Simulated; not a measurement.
# A Ga vacancy in chalcopyrite AgGaS2, 63 atoms, charge −3, part 2 of 2

PAW. The steps go on from the part before.

## (4) Nudged elastic band for the jump

File in.yaml:

```yaml
crystal:
  lattice:
    - [11.304185, 0.000002, -0.000026]
    - [0.000002, 11.304185, -0.000026]
    - [-0.000023, -0.000023, 10.495578]
  atoms:
    - { symbol: Ag, position: [0.000570, 0.001090, 0.001261] }
    - { symbol: Ag, position: [0.000474, 0.501449, 0.992866] }
    - { symbol: Ag, position: [0.501560, 0.001275, 0.008907] }
    - { symbol: Ag, position: [0.500640, 0.500906, 0.001325] }
    - { symbol: Ag, position: [0.998170, 0.251516, 0.253980] }
    - { symbol: Ag, position: [0.003470, 0.750319, 0.253840] }
    - { symbol: Ag, position: [0.507345, 0.265076, 0.261628] }
    - { symbol: Ag, position: [0.493367, 0.738662, 0.260254] }
    - { symbol: Ag, position: [0.251181, 0.003572, 0.748799] }
    - { symbol: Ag, position: [0.264446, 0.493151, 0.742608] }
    - { symbol: Ag, position: [0.749258, 0.997135, 0.749547] }
    - { symbol: Ag, position: [0.735212, 0.508292, 0.741033] }
    - { symbol: Ag, position: [0.258422, 0.260996, 0.512022] }
    - { symbol: Ag, position: [0.258717, 0.743068, 0.491375] }
    - { symbol: Ag, position: [0.741932, 0.259293, 0.491186] }
    - { symbol: Ag, position: [0.742075, 0.741396, 0.515193] }
    - { symbol: Ga, position: [0.999829, 0.000561, 0.499176] }
    - { symbol: Ga, position: [0.999358, 0.500222, 0.498975] }
    - { symbol: Ga, position: [0.499492, 0.000365, 0.499287] }
    - { symbol: Ga, position: [0.252637, 0.001434, 0.251275] }
    - { symbol: Ga, position: [0.252075, 0.510741, 0.254252] }
    - { symbol: Ga, position: [0.747857, 0.998629, 0.251234] }
    - { symbol: Ga, position: [0.749058, 0.490634, 0.253713] }
    - { symbol: Ga, position: [0.250711, 0.251737, 0.001083] }
    - { symbol: Ga, position: [0.250467, 0.750142, 0.997575] }
    - { symbol: Ga, position: [0.749284, 0.250869, 0.997901] }
    - { symbol: Ga, position: [0.748724, 0.749218, 0.999823] }
    - { symbol: Ga, position: [0.999161, 0.252174, 0.747277] }
    - { symbol: Ga, position: [0.000753, 0.747449, 0.746978] }
    - { symbol: Ga, position: [0.490589, 0.251155, 0.745080] }
    - { symbol: Ga, position: [0.508964, 0.746211, 0.742314] }
    - { symbol: S, position: [0.140204, 0.125293, 0.126702] }
    - { symbol: S, position: [0.137335, 0.626049, 0.119087] }
    - { symbol: S, position: [0.641724, 0.127956, 0.128596] }
    - { symbol: S, position: [0.644074, 0.623786, 0.125960] }
    - { symbol: S, position: [0.108881, 0.127270, 0.621382] }
    - { symbol: S, position: [0.111752, 0.622054, 0.625883] }
    - { symbol: S, position: [0.608838, 0.123398, 0.624835] }
    - { symbol: S, position: [0.590743, 0.617758, 0.612807] }
    - { symbol: S, position: [0.356092, 0.376036, 0.126668] }
    - { symbol: S, position: [0.358419, 0.872833, 0.126934] }
    - { symbol: S, position: [0.862804, 0.374204, 0.118767] }
    - { symbol: S, position: [0.859096, 0.874300, 0.125689] }
    - { symbol: S, position: [0.375911, 0.113063, 0.373817] }
    - { symbol: S, position: [0.378647, 0.595051, 0.382739] }
    - { symbol: S, position: [0.871678, 0.108802, 0.377045] }
    - { symbol: S, position: [0.875031, 0.609617, 0.374032] }
    - { symbol: S, position: [0.124431, 0.391436, 0.374445] }
    - { symbol: S, position: [0.127407, 0.891816, 0.377121] }
    - { symbol: S, position: [0.622089, 0.407370, 0.383253] }
    - { symbol: S, position: [0.623052, 0.887688, 0.373775] }
    - { symbol: S, position: [0.126342, 0.358528, 0.871364] }
    - { symbol: S, position: [0.123545, 0.859683, 0.872015] }
    - { symbol: S, position: [0.622933, 0.355578, 0.873093] }
    - { symbol: S, position: [0.623093, 0.860756, 0.878643] }
    - { symbol: S, position: [0.406992, 0.379671, 0.617973] }
    - { symbol: S, position: [0.390151, 0.876042, 0.624792] }
    - { symbol: S, position: [0.887392, 0.376723, 0.625876] }
    - { symbol: S, position: [0.890937, 0.872487, 0.621512] }
    - { symbol: S, position: [0.374537, 0.137544, 0.880553] }
    - { symbol: S, position: [0.375475, 0.643626, 0.873235] }
    - { symbol: S, position: [0.874837, 0.139984, 0.872325] }
    - { symbol: S, position: [0.871643, 0.641001, 0.870120] }
  symmetry: { detect: false }
kpoints:
  mp_grid: { grid: [1, 1, 1], shift: [0.25, 0.25, 0.25] }
hamiltonian:
  xc: pbesol
total_charge: -3
scf:
  occupations: { method: fermi_dirac, width: 0.01 }
neb:
  images: 5
  f_tol: 0.06
  max_iterations: 90
  relax_end_points: true
  final_atoms:
    - { symbol: Ag, position: [0.000570, 0.001090, 0.001261] }
    - { symbol: Ag, position: [0.000474, 0.501449, 0.992866] }
    - { symbol: Ag, position: [0.501560, 0.001275, 0.008907] }
    - { symbol: Ag, position: [0.500640, 0.500906, 0.001325] }
    - { symbol: Ag, position: [0.998170, 0.251516, 0.253980] }
    - { symbol: Ag, position: [0.003470, 0.750319, 0.253840] }
    - { symbol: Ag, position: [0.507345, 0.265076, 0.261628] }
    - { symbol: Ag, position: [0.493367, 0.738662, 0.260254] }
    - { symbol: Ag, position: [0.251181, 0.003572, 0.748799] }
    - { symbol: Ag, position: [0.264446, 0.493151, 0.742608] }
    - { symbol: Ag, position: [0.749258, 0.997135, 0.749547] }
    - { symbol: Ag, position: [0.735212, 0.508292, 0.741033] }
    - { symbol: Ag, position: [0.258422, 0.260996, 0.512022] }
    - { symbol: Ag, position: [0.258717, 0.743068, 0.491375] }
    - { symbol: Ag, position: [0.741932, 0.259293, 0.491186] }
    - { symbol: Ag, position: [0.742075, 0.741396, 0.515193] }
    - { symbol: Ga, position: [0.999829, 0.000561, 0.499176] }
    - { symbol: Ga, position: [0.999358, 0.500222, 0.498975] }
    - { symbol: Ga, position: [0.499492, 0.000365, 0.499287] }
    - { symbol: Ga, position: [0.252637, 0.001434, 0.251275] }
    - { symbol: Ga, position: [0.252075, 0.510741, 0.254252] }
    - { symbol: Ga, position: [0.747857, 0.998629, 0.251234] }
    - { symbol: Ga, position: [0.500000, 0.500000, 0.500000] }
    - { symbol: Ga, position: [0.250711, 0.251737, 0.001083] }
    - { symbol: Ga, position: [0.250467, 0.750142, 0.997575] }
    - { symbol: Ga, position: [0.749284, 0.250869, 0.997901] }
    - { symbol: Ga, position: [0.748724, 0.749218, 0.999823] }
    - { symbol: Ga, position: [0.999161, 0.252174, 0.747277] }
    - { symbol: Ga, position: [0.000753, 0.747449, 0.746978] }
    - { symbol: Ga, position: [0.490589, 0.251155, 0.745080] }
    - { symbol: Ga, position: [0.508964, 0.746211, 0.742314] }
    - { symbol: S, position: [0.140204, 0.125293, 0.126702] }
    - { symbol: S, position: [0.137335, 0.626049, 0.119087] }
    - { symbol: S, position: [0.641724, 0.127956, 0.128596] }
    - { symbol: S, position: [0.644074, 0.623786, 0.125960] }
    - { symbol: S, position: [0.108881, 0.127270, 0.621382] }
    - { symbol: S, position: [0.111752, 0.622054, 0.625883] }
    - { symbol: S, position: [0.608838, 0.123398, 0.624835] }
    - { symbol: S, position: [0.590743, 0.617758, 0.612807] }
    - { symbol: S, position: [0.356092, 0.376036, 0.126668] }
    - { symbol: S, position: [0.358419, 0.872833, 0.126934] }
    - { symbol: S, position: [0.862804, 0.374204, 0.118767] }
    - { symbol: S, position: [0.859096, 0.874300, 0.125689] }
    - { symbol: S, position: [0.375911, 0.113063, 0.373817] }
    - { symbol: S, position: [0.378647, 0.595051, 0.382739] }
    - { symbol: S, position: [0.871678, 0.108802, 0.377045] }
    - { symbol: S, position: [0.875031, 0.609617, 0.374032] }
    - { symbol: S, position: [0.124431, 0.391436, 0.374445] }
    - { symbol: S, position: [0.127407, 0.891816, 0.377121] }
    - { symbol: S, position: [0.622089, 0.407370, 0.383253] }
    - { symbol: S, position: [0.623052, 0.887688, 0.373775] }
    - { symbol: S, position: [0.126342, 0.358528, 0.871364] }
    - { symbol: S, position: [0.123545, 0.859683, 0.872015] }
    - { symbol: S, position: [0.622933, 0.355578, 0.873093] }
    - { symbol: S, position: [0.623093, 0.860756, 0.878643] }
    - { symbol: S, position: [0.406992, 0.379671, 0.617973] }
    - { symbol: S, position: [0.390151, 0.876042, 0.624792] }
    - { symbol: S, position: [0.887392, 0.376723, 0.625876] }
    - { symbol: S, position: [0.890937, 0.872487, 0.621512] }
    - { symbol: S, position: [0.374537, 0.137544, 0.880553] }
    - { symbol: S, position: [0.375475, 0.643626, 0.873235] }
    - { symbol: S, position: [0.874837, 0.139984, 0.872325] }
    - { symbol: S, position: [0.871643, 0.641001, 0.870120] }
```

Command:

```sh
$ dft run in.yaml --threads 8 --pin off --max-ram 118750MiB --runs-dir r --events-out ev --progress --plain --backend cuda --devices 0, --max-vram 170GiB
```

From the report of the run (the log itself wasn't saved):

| item | value |
| --- | --- |
| plane waves | 26175 |
| k points | 1 |
| bands | 417 |
| electrons | 694 |
| SCF iterations of the last step | 7 |
| free energy (eV) | -204825.7200 |
| E at zero smearing (eV) | -204825.7200 |
| Fermi energy (eV) | 8.147 |
| largest force (eV/Å) | 0.023 on atom 23 |

It took 46 s on 1 × NVIDIA GB200 with 8 threads of Arm Neoverse-V2, shared host; peak host memory 3 GiB.

The converged band, image by image:

```csv
image,path (Å),energy (eV),Ga23: x,y,z (Å)
0,0.00,0.000,8.466,5.549,2.661
1,0.86,0.451,8.110,5.821,3.010
2,1.72,1.331,7.651,6.266,3.518
3,2.57,1.614,7.148,6.412,4.020
4,3.44,1.209,6.475,6.207,4.409
5,4.30,0.323,5.995,5.761,4.909
6,5.16,0.000,5.660,5.556,5.196
```

At the highest image the nearest atoms to Ga23 are S50 at 2.17 Å, S39 at 2.49 Å, S47 at 2.60 Å, S35 at 2.70 Å, Ag8 at 2.70 Å.

The barrier read from these images is 1.61 eV, at the single k point (¼, ¼, ¼) in a cell of 63 atoms; the order of the top was left open.

## (5) HSE06 single point

File in.yaml:

```yaml
crystal:
  lattice:
    - [11.304185, 0.000002, -0.000026]
    - [0.000002, 11.304185, -0.000026]
    - [-0.000023, -0.000023, 10.495578]
  atoms:
    - { symbol: Ag, position: [0.002177, 0.001975, 0.001534] }
    - { symbol: Ag, position: [0.994366, 0.492420, 0.005744] }
    - { symbol: Ag, position: [0.504172, 0.997894, 0.008034] }
    - { symbol: Ag, position: [0.508512, 0.503222, 0.002446] }
    - { symbol: Ag, position: [0.995015, 0.257806, 0.240606] }
    - { symbol: Ag, position: [0.985928, 0.742971, 0.258007] }
    - { symbol: Ag, position: [0.487373, 0.253385, 0.248942] }
    - { symbol: Ag, position: [0.500457, 0.731807, 0.261787] }
    - { symbol: Ag, position: [0.250195, 0.001989, 0.749473] }
    - { symbol: Ag, position: [0.257396, 0.487432, 0.741204] }
    - { symbol: Ag, position: [0.744250, 0.998052, 0.747991] }
    - { symbol: Ag, position: [0.742890, 0.501496, 0.753436] }
    - { symbol: Ag, position: [0.256717, 0.271801, 0.513457] }
    - { symbol: Ag, position: [0.254219, 0.742597, 0.492787] }
    - { symbol: Ag, position: [0.752658, 0.260448, 0.502569] }
    - { symbol: Ag, position: [0.761836, 0.756410, 0.495987] }
    - { symbol: Ga, position: [0.002579, 0.000545, 0.496941] }
    - { symbol: Ga, position: [0.992684, 0.505633, 0.498437] }
    - { symbol: Ga, position: [0.498840, 0.003620, 0.498777] }
    - { symbol: Ga, position: [0.251336, 0.995006, 0.250799] }
    - { symbol: Ga, position: [0.249632, 0.507475, 0.251036] }
    - { symbol: Ga, position: [0.749444, 0.003974, 0.249209] }
    - { symbol: Ga, position: [0.632308, 0.567207, 0.382998] }
    - { symbol: Ga, position: [0.249096, 0.248365, 0.999281] }
    - { symbol: Ga, position: [0.253406, 0.746099, 0.997715] }
    - { symbol: Ga, position: [0.760839, 0.255088, 0.002947] }
    - { symbol: Ga, position: [0.741604, 0.748962, 0.006225] }
    - { symbol: Ga, position: [0.001097, 0.246800, 0.749059] }
    - { symbol: Ga, position: [0.000085, 0.746603, 0.752278] }
    - { symbol: Ga, position: [0.491555, 0.253459, 0.747070] }
    - { symbol: Ga, position: [0.503802, 0.745871, 0.737390] }
    - { symbol: S, position: [0.141921, 0.123239, 0.129032] }
    - { symbol: S, position: [0.136025, 0.626415, 0.120922] }
    - { symbol: S, position: [0.641585, 0.128412, 0.125448] }
    - { symbol: S, position: [0.648212, 0.618594, 0.132603] }
    - { symbol: S, position: [0.112850, 0.127279, 0.618305] }
    - { symbol: S, position: [0.109536, 0.622137, 0.627561] }
    - { symbol: S, position: [0.607254, 0.125602, 0.623845] }
    - { symbol: S, position: [0.613485, 0.623356, 0.611955] }
    - { symbol: S, position: [0.353870, 0.379303, 0.118937] }
    - { symbol: S, position: [0.363074, 0.867484, 0.128999] }
    - { symbol: S, position: [0.850879, 0.379551, 0.128860] }
    - { symbol: S, position: [0.856842, 0.876745, 0.123866] }
    - { symbol: S, position: [0.367674, 0.109888, 0.377816] }
    - { symbol: S, position: [0.377513, 0.593369, 0.384470] }
    - { symbol: S, position: [0.875164, 0.110208, 0.376259] }
    - { symbol: S, position: [0.860123, 0.594648, 0.368547] }
    - { symbol: S, position: [0.121047, 0.395158, 0.373844] }
    - { symbol: S, position: [0.122415, 0.884996, 0.372183] }
    - { symbol: S, position: [0.627162, 0.376024, 0.363022] }
    - { symbol: S, position: [0.622889, 0.893003, 0.372633] }
    - { symbol: S, position: [0.124303, 0.356366, 0.873769] }
    - { symbol: S, position: [0.126487, 0.857972, 0.875209] }
    - { symbol: S, position: [0.624361, 0.352946, 0.875931] }
    - { symbol: S, position: [0.620684, 0.856916, 0.872238] }
    - { symbol: S, position: [0.409209, 0.383339, 0.620393] }
    - { symbol: S, position: [0.389360, 0.874399, 0.620666] }
    - { symbol: S, position: [0.892293, 0.376691, 0.630951] }
    - { symbol: S, position: [0.896088, 0.877825, 0.627775] }
    - { symbol: S, position: [0.375669, 0.135873, 0.879889] }
    - { symbol: S, position: [0.376484, 0.638442, 0.868002] }
    - { symbol: S, position: [0.874662, 0.135517, 0.869843] }
    - { symbol: S, position: [0.871764, 0.642716, 0.878012] }
  symmetry: { detect: false }
kpoints:
  mp_grid: { grid: [1, 1, 1], shift: [0.25, 0.25, 0.25] }
hamiltonian:
  xc: hse06
total_charge: -3
scf:
  occupations: { method: fermi_dirac, width: 0.01 }
output:
  forces: true
  eigenvalues: true
  populations: true
  charged_corrections: { epsilon: 9 }
  eigenstates: { kpoints: [[0.25, 0.25, 0.25]], e_range: [-6.0, 6.0], localisation: true }
```

Command:

```sh
$ dft run in.yaml --threads 8 --pin off --max-ram 118750MiB --runs-dir r --events-out ev --progress --plain --backend cuda --devices 0, --max-vram 170GiB
```

From the report of the run (the log itself wasn't saved):

```
                   item             value
            plane waves             26175
               k points                 1
                  bands               417
              electrons               694
         SCF iterations                26
   outer exchange loops                 3
       free energy (eV)      -207144.9999
E at zero smearing (eV)      -207144.9999
      Fermi energy (eV)             8.070
   largest force (eV/Å)  0.502 on atom 50
     monopole term (eV)             1.849
```

It took 27 s on 1 × NVIDIA GB200 with 8 threads of Arm Neoverse-V2, shared host; peak host memory 4.5 GiB.

Spacing of the frontier levels at the single k point (¼, ¼, ¼): 1.52 eV (7.310 to 8.831 eV).

Frontier states and how far they spread:

```csv
level (eV),spin,filling,atoms sharing it,main element,its share,largest atom
-0.53,both,2.00,13.7,S,0.66,S42 (0.20)
0.00,both,2.00,6.2,S,0.76,S50 (0.34)
1.52,both,0.00,11.4,S,0.46,Ga23 (0.24)
```

## (6) What came out

This closing draws on all 2 parts.

| level | time | top filled to lowest empty (eV) |
| --- | --- | --- |
| PBEsol, relaxation | 4.8 s (GPU) | 1.69 |
| HSE06 | 26 s (GPU) | 2.79 |
| HSE06, at the band's top | 27 s (GPU) | 1.52 |

```
                   quantity                             value
                 relaxation  5 recorded steps, 1.20 eV gained
              largest shift                      0.27 Å (S39)
barrier forwards, backwards                     1.61, 1.61 eV
                       jump                      Ga by 3.78 Å
            band iterations                                13
    top less start by HSE06                           1.95 eV
```

**Reading.** Relaxation gains 1.20 eV, with shifts up to 0.27 Å (S39). The PBEsol barrier is 1.61 eV forwards and 1.61 eV back, about 62 times kT at 300 K, without charge corrections. The cell's size and k points aren't converged for it. The program's check left the order of the top open. On the same two geometries HSE06 gives 1.95 eV. At the same k points, PBEsol gives a spacing 1.10 eV smaller than the 2.79 eV of HSE06. In a defect cell this spacing can involve defect levels, so it need not be the gap.
